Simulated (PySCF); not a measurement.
**C₆H₅O₂S+: a tour of settings**

Aim: see how C₆H₅O₂S+ (`O=C(O)c1ccc[s+]c1`) answers to the choice of functional, basis, grid and SCF options.

Programs: PySCF 2.14.0, with density-fitted response routines of our own. Each step states its level of theory. These are calculated values for one molecule in the gas phase, unless marked as measured. Atoms are numbered from 0 throughout.

## (1) The starting structure

14 atoms, charge 1, multiplicity 1; geometry from: GFN2-xTB.

Bonds of the start (Å): O0–C1 1.20, C1–O2 1.32, C1–C3 1.52, C3–C4 1.39, C4–C5 1.39, C5–C6 1.37, C6–S7 1.69, S7–C8 1.68, C8–C3 1.38, O2–H9 0.97, C4–H10 1.08, C5–H11 1.08, C6–H12 1.08, C8–H13 1.08.

## (2) J couplings: B3LYP/6-31G

What the job is given:

```
{"job": {"kind": "j", "xc": "B3LYP", "basis": "6-31G"}, "charge": 1, "multiplicity": 1}
O      2.623370     1.133727     0.561706
C      1.995401     0.217984     0.118040
O      2.490043    -0.885243    -0.406528
C      0.473987     0.222556     0.108623
C     -0.248264    -0.850022    -0.413321
C     -1.640555    -0.867237    -0.431513
C     -2.409180     0.160562     0.058423
S     -1.791128     1.580531     0.745868
C     -0.128122     1.342472     0.643182
H      3.463133    -0.884722    -0.399229
H      0.301315    -1.689876    -0.814557
H     -2.142813    -1.728884    -0.850001
H     -3.488569     0.110547     0.027324
H      0.500703     2.137130     1.029818
```

Level: B3LYP/6-31G indirect spin-spin coupling, non-relativistic, gas phase.

Run with:

```sh
$ OMP_NUM_THREADS=1 python probes_run.py task.json out
```

The driver reads the jobs from task.json and runs them one after another.

Standard output:

```text
coarse grid: 13416 points
cycle   1  E = -779.7356662568  dE =  2.309e+00  |g| = 9.839e-01  |ddm| = 4.287e+00
cycle   2  E = -777.2469115417  dE =  2.489e+00  |g| = 2.660e+00  |ddm| = 3.672e+00
cycle   3  E = -779.7769907906  dE = -2.530e+00  |g| = 8.375e-01  |ddm| = 3.351e+00
cycle   4  E = -779.9274260436  dE = -1.504e-01  |g| = 2.668e-01  |ddm| = 6.915e-01
cycle   5  E = -779.9404553440  dE = -1.303e-02  |g| = 2.020e-01  |ddm| = 5.008e-01
cycle   6  E = -779.9488222871  dE = -8.367e-03  |g| = 4.105e-02  |ddm| = 2.084e-01
cycle   7  E = -779.9491488161  dE = -3.265e-04  |g| = 2.311e-02  |ddm| = 6.544e-02
cycle   8  E = -779.9492903634  dE = -1.415e-04  |g| = 4.315e-03  |ddm| = 2.975e-02
cycle   9  E = -779.9492949821  dE = -4.619e-06  |g| = 1.989e-03  |ddm| = 8.156e-03
final grid: 128272 points
cycle  10  E = -779.8573604270  dE = -1.452e-05  |g| = 4.168e-03  |ddm| = 2.036e-02
cycle  11  E = -779.8573565900  dE =  3.837e-06  |g| = 5.583e-03  |ddm| = 1.229e-02
cycle  12  E = -779.8573650428  dE = -8.453e-06  |g| = 1.274e-03  |ddm| = 7.809e-03
cycle  13  E = -779.8573654825  dE = -4.397e-07  |g| = 2.577e-04  |ddm| = 1.592e-03
cycle  14  E = -779.8573655006  dE = -1.816e-08  |g| = 7.218e-05  |ddm| = 3.966e-04
cycle  15  E = -779.8573655017  dE = -1.096e-09  |g| = 3.750e-05  |ddm| = 1.178e-04
cycle  16  E = -779.8573655022  dE = -4.277e-10  |g| = 5.664e-06  |ddm| = 5.386e-05
converged SCF energy = -779.8573655022

Indirect spin-spin couplings (Hz)
  i      j    bonds     total        FC       PSO       DSO        SD
  0 O    9 H    3      2.714     0.202     2.475     0.037         -
  0 O   10 H    4      0.489     0.301    -0.003     0.191         -
  0 O   12 H    6      0.337     0.160     0.032     0.145         -
  0 O   13 H    4      0.405     0.537     0.114    -0.246         -
  1 C    9 H    2     -3.176    -1.445    -1.266    -0.464         -
  1 C   10 H    3      4.649     4.567    -0.122     0.204         -
  1 C   12 H    5      0.689     0.848     0.087    -0.246         -
  1 C   13 H    3      5.153     5.189    -0.297     0.261         -
  2 O    9 H    1    -81.774   -73.734    -7.463    -0.578         -
  2 O   10 H    4      0.181     0.365     0.076    -0.259         -
  2 O   13 H    4     -0.163    -0.278    -0.050     0.165         -
  3 C    9 H    3     10.581    11.090     0.124    -0.633         -
  3 C   10 H    2     -3.459    -2.335    -1.050    -0.075         -
  3 C   11 H    3      6.278     6.537     0.126    -0.385         -
  3 C   12 H    4     -2.295    -2.068     0.127    -0.353         -
  3 C   13 H    2     -5.878    -4.601    -1.212    -0.065         -
  4 C   10 H    1    182.670   182.195    -0.565     1.040         -
  4 C   11 H    2     -3.089    -1.795    -1.042    -0.252         -
  4 C   12 H    3      5.859     6.134     0.173    -0.448         -
  4 C   13 H    3      4.629     4.846     0.210    -0.427         -
  5 C    9 H    5     -0.253    -0.007     0.109    -0.354         -
  5 C   10 H    2     -1.800    -0.647    -0.918    -0.235         -
  5 C   11 H    1    183.264   182.326    -0.010     0.948         -
  5 C   12 H    2     -4.307    -2.975    -1.031    -0.301         -
  5 C   13 H    4     -2.026    -1.809     0.176    -0.392         -
  6 C   10 H    3      7.204     7.405     0.220    -0.420         -
  6 C   11 H    2      2.928     4.184    -0.994    -0.262         -
  6 C   12 H    1    199.976   199.378    -0.397     0.995         -
  6 C   13 H    3      6.636     7.371    -0.232    -0.502         -
  7 S   10 H    4     -0.547    -0.461     0.023    -0.110         -
  7 S   11 H    3      1.691     1.971    -0.154    -0.126         -
  7 S   12 H    2      9.715    11.485    -1.708    -0.062         -
  7 S   13 H    2      9.501    11.259    -1.705    -0.053         -
  8 C    9 H    4      1.494     1.707     0.200    -0.412         -
  8 C   10 H    3      5.669     5.843     0.234    -0.408         -
  8 C   11 H    4     -2.101    -1.858     0.128    -0.371         -
  8 C   12 H    3      6.350     7.132    -0.267    -0.515         -
  8 C   13 H    1    202.122   201.453    -0.489     1.159         -
  9 H   10 H    5     -1.579    -0.150     0.383    -1.812         -
  9 H   11 H    6     -0.778     0.013     0.389    -1.180         -
  9 H   12 H    7     -0.780     0.020     0.369    -1.169         -
  9 H   13 H    5     -0.604     0.345     0.449    -1.398         -
 10 H   11 H    3     10.132    10.242    -0.055    -0.054         -
 10 H   12 H    4     -0.626     0.437     0.587    -1.650         -
 10 H   13 H    4     -0.298     0.818     0.640    -1.756         -
 11 H   12 H    3      9.795    10.072    -0.070    -0.207         -
 11 H   13 H    5      0.292     1.443     0.601    -1.752         -
 12 H   13 H    4      1.261     2.815     0.500    -2.053         -
```

Run time: 4.9 s. Hardware: 1 thread of AMD EPYC 9R45, shared host; peak memory 0.56 GiB.

The basis is not made for couplings: without tight functions at the nuclei these values are rough.

Beyond four bonds or across contacts, the largest of 1 Hz or more: H9–H10 -1.6 Hz.

A choice of the couplings up to four bonds, sorted by the number of bonds; isotopes 13C, 1H, 17O, 33S:

```tsv
pair	bonds	J (Hz)	Fermi contact (Hz)	dihedral (°)
C8–H13	1	202.1	201.5	–
C6–H12	1	200.0	199.4	–
C5–H11	1	183.3	182.3	–
C4–H10	1	182.7	182.2	–
O2–H9	1	-81.8	-73.7	–
S7–H12	2	9.7	11.5	–
S7–H13	2	9.5	11.3	–
C3–H13	2	-5.9	-4.6	–
C5–H12	2	-4.3	-3.0	–
C3–H10	2	-3.5	-2.3	–
C1–H9	2	-3.2	-1.4	–
C4–H11	2	-3.1	-1.8	–
C6–H11	2	2.9	4.2	–
C5–H10	2	-1.8	-0.6	–
C3–H9	3	10.6	11.1	180
H10–H11	3	10.1	10.2	0
H11–H12	3	9.8	10.1	0
C6–H10	3	7.2	7.4	-180
C6–H13	3	6.6	7.4	180
C8–H12	3	6.3	7.1	180
C3–H11	3	6.3	6.5	-180
C4–H12	3	5.9	6.1	-180
C8–H10	3	5.7	5.8	180
C3–H12	4	-2.3	-2.1	–
C8–H11	4	-2.1	-1.9	–
C5–H13	4	-2.0	-1.8	–
C8–H9	4	1.5	1.7	–
H12–H13	4	1.3	2.8	–
```

The spin-dipole term was not solved, so all couplings lack that part.

The response was solved for the nuclei of H alone, so couplings that need other nuclei can be missing.

Quadrupole couplings from the field gradients of the same density:

```tsv
atom	isotope	eQq/h (MHz)	η
S7	33S	-22.4	0.00
O0	17O	9.945	0.09
O2	17O	-9.365	0.44
```

## (3) Shielding tensors: B3LYP/pcSseg-1

Same as in step 2 but for these lines:

```diff
@@ -1,2 +1,2 @@
-{"job": {"kind": "j", "xc": "B3LYP", "basis": "6-31G"}, "charge": 1, "multiplicity": 1}
+{"job": {"kind": "nmr", "xc": "B3LYP", "basis": "pcSseg-1", "pop": false, "scf": {"guess": "random", "max_cycle": 63}}, "charge": 1, "multiplicity": 1}
 O      2.623370     1.133727     0.561706
```

With the program's defaults for keys left out, this is: GIAO B3LYP/pcSseg-1 NMR shielding, non-relativistic, gas phase.

Standard output:

```text
start from random orthonormal orbitals
final grid: 128272 points
cycle   1  E = -635.5901171714  dE = -4.332e+02  |g| = 3.052e+01  |ddm| = 7.022e+02
cycle   2  E = -453.7287177395  dE =  1.819e+02  |g| = 2.385e+01  |ddm| = 1.663e+02
cycle   3  E = -710.0615509134  dE = -2.563e+02  |g| = 1.444e+01  |ddm| = 1.646e+02
cycle   4  E = -746.8997870777  dE = -3.684e+01  |g| = 8.390e+00  |ddm| = 2.409e+01
cycle   5  E = -662.5578922623  dE =  8.434e+01  |g| = 1.219e+01  |ddm| = 3.551e+01
cycle   6  E = -771.4525296629  dE = -1.089e+02  |g| = 5.017e+00  |ddm| = 3.335e+01
cycle   7  E = -755.0557369295  dE =  1.640e+01  |g| = 7.555e+00  |ddm| = 2.931e+01
cycle   8  E = -779.3528230301  dE = -2.430e+01  |g| = 1.647e+00  |ddm| = 2.612e+01
cycle   9  E = -779.1295406321  dE =  2.233e-01  |g| = 1.996e+00  |ddm| = 3.067e+00
cycle  10  E = -779.9429178773  dE = -8.134e-01  |g| = 4.668e-01  |ddm| = 2.044e+00
cycle  11  E = -779.9660387010  dE = -2.312e-02  |g| = 2.720e-01  |ddm| = 5.496e-01
cycle  12  E = -779.9864385038  dE = -2.040e-02  |g| = 4.347e-02  |ddm| = 2.953e-01
cycle  13  E = -779.9867236921  dE = -2.852e-04  |g| = 2.632e-02  |ddm| = 6.398e-02
cycle  14  E = -779.9868740789  dE = -1.504e-04  |g| = 8.623e-03  |ddm| = 3.156e-02
cycle  15  E = -779.9868942793  dE = -2.020e-05  |g| = 2.629e-03  |ddm| = 1.124e-02
cycle  16  E = -779.9868958073  dE = -1.528e-06  |g| = 6.998e-04  |ddm| = 2.606e-03
cycle  17  E = -779.9868958921  dE = -8.481e-08  |g| = 3.894e-04  |ddm| = 8.418e-04
cycle  18  E = -779.9868959270  dE = -3.485e-08  |g| = 1.050e-04  |ddm| = 4.158e-04
cycle  19  E = -779.9868959293  dE = -2.375e-09  |g| = 3.296e-05  |ddm| = 1.184e-04
cycle  20  E = -779.9868959296  dE = -2.378e-10  |g| = 1.243e-05  |ddm| = 4.792e-05
converged SCF energy = -779.9868959296

GIAO shielding tensors (ppm)
atom      isotropic    diamagn.    paramagn.     s11        s22        s33       span
  0 O     -110.120     401.512    -511.632   -366.614   -263.566    299.820    666.434
  1 C       18.742     244.816    -226.074    -89.337     67.739     77.825    167.162
  2 O      136.300     393.256    -256.956    -19.007    191.721    236.187    255.194
  3 C       36.422     260.810    -224.388    -71.068     19.379    160.956    232.024
  4 C       23.018     250.977    -227.959    -79.097    -32.605    180.755    259.852
  5 C       36.289     252.865    -216.576    -77.849      6.043    180.672    258.520
  6 C       11.697     262.477    -250.781   -121.135    -13.229    169.455    290.590
  7 S      115.665    1055.342    -939.676   -155.981    -48.580    551.556    707.537
  8 C        8.331     257.766    -249.436   -121.694    -24.977    171.663    293.357
  9 H       23.831      26.949      -3.117     19.267     19.475     32.751     13.485
 10 H       21.897      30.984      -9.086     17.199     20.769     27.724     10.524
 11 H       22.543      28.331      -5.788     18.485     22.965     26.181      7.696
 12 H       21.947      27.197      -5.250     18.642     20.828     26.371      7.728
 13 H       20.924      30.229      -9.305     16.680     19.189     26.903     10.223
```

Run time: 18 s. Hardware: 1 thread of AMD EPYC 9R45, shared host; peak memory 0.86 GiB.

Despite a poor start guess, the SCF converged in 20 cycles.

Shifts follow as δ = σ(reference) − σ, with reference shieldings (ppm) from runs at the same level and on the same kind of geometry: 1H TMS 31.83, 13C TMS 181.9, 17O H2O 335.7. The references are single molecules in the gas phase, so shifts against H2O, NH3, PH3, H3PO4 or CFCl3 are not on the usual liquid scales and can be off by tens of ppm.

```tsv
atoms	environment	σ (ppm)	δ (ppm)
C8	aromatic CH next to the ring sulfur	8.3	173.6
C6	aromatic CH next to the ring sulfur	11.7	170.2
C1	carboxylic acid carbon	18.7	163.2
C4	aromatic CH	23.0	158.9
C5	aromatic CH	36.3	145.6
C3	substituted aromatic carbon	36.4	145.5
H13	hydrogen on an aromatic CH next to the ring sulfur	20.92	10.90
H10	hydrogen on an aromatic CH	21.90	9.93
H12	hydrogen on an aromatic CH next to the ring sulfur	21.95	9.88
H11	hydrogen on an aromatic CH	22.54	9.28
H9	hydrogen on an acid hydroxyl oxygen	23.83	8.00
O0	carbonyl oxygen	-110.1	445.9
O2	acid hydroxyl oxygen	136.3	199.4
S7	aromatic ring sulfur	116	–
```

Ring of atoms C3, C4, C5, C6, S7, C8: NICS(0) -7.7, NICS(1) -10.8, NICS(1)zz -25.5 ppm (means of both faces).

(Part 1 of 2 ends here.)
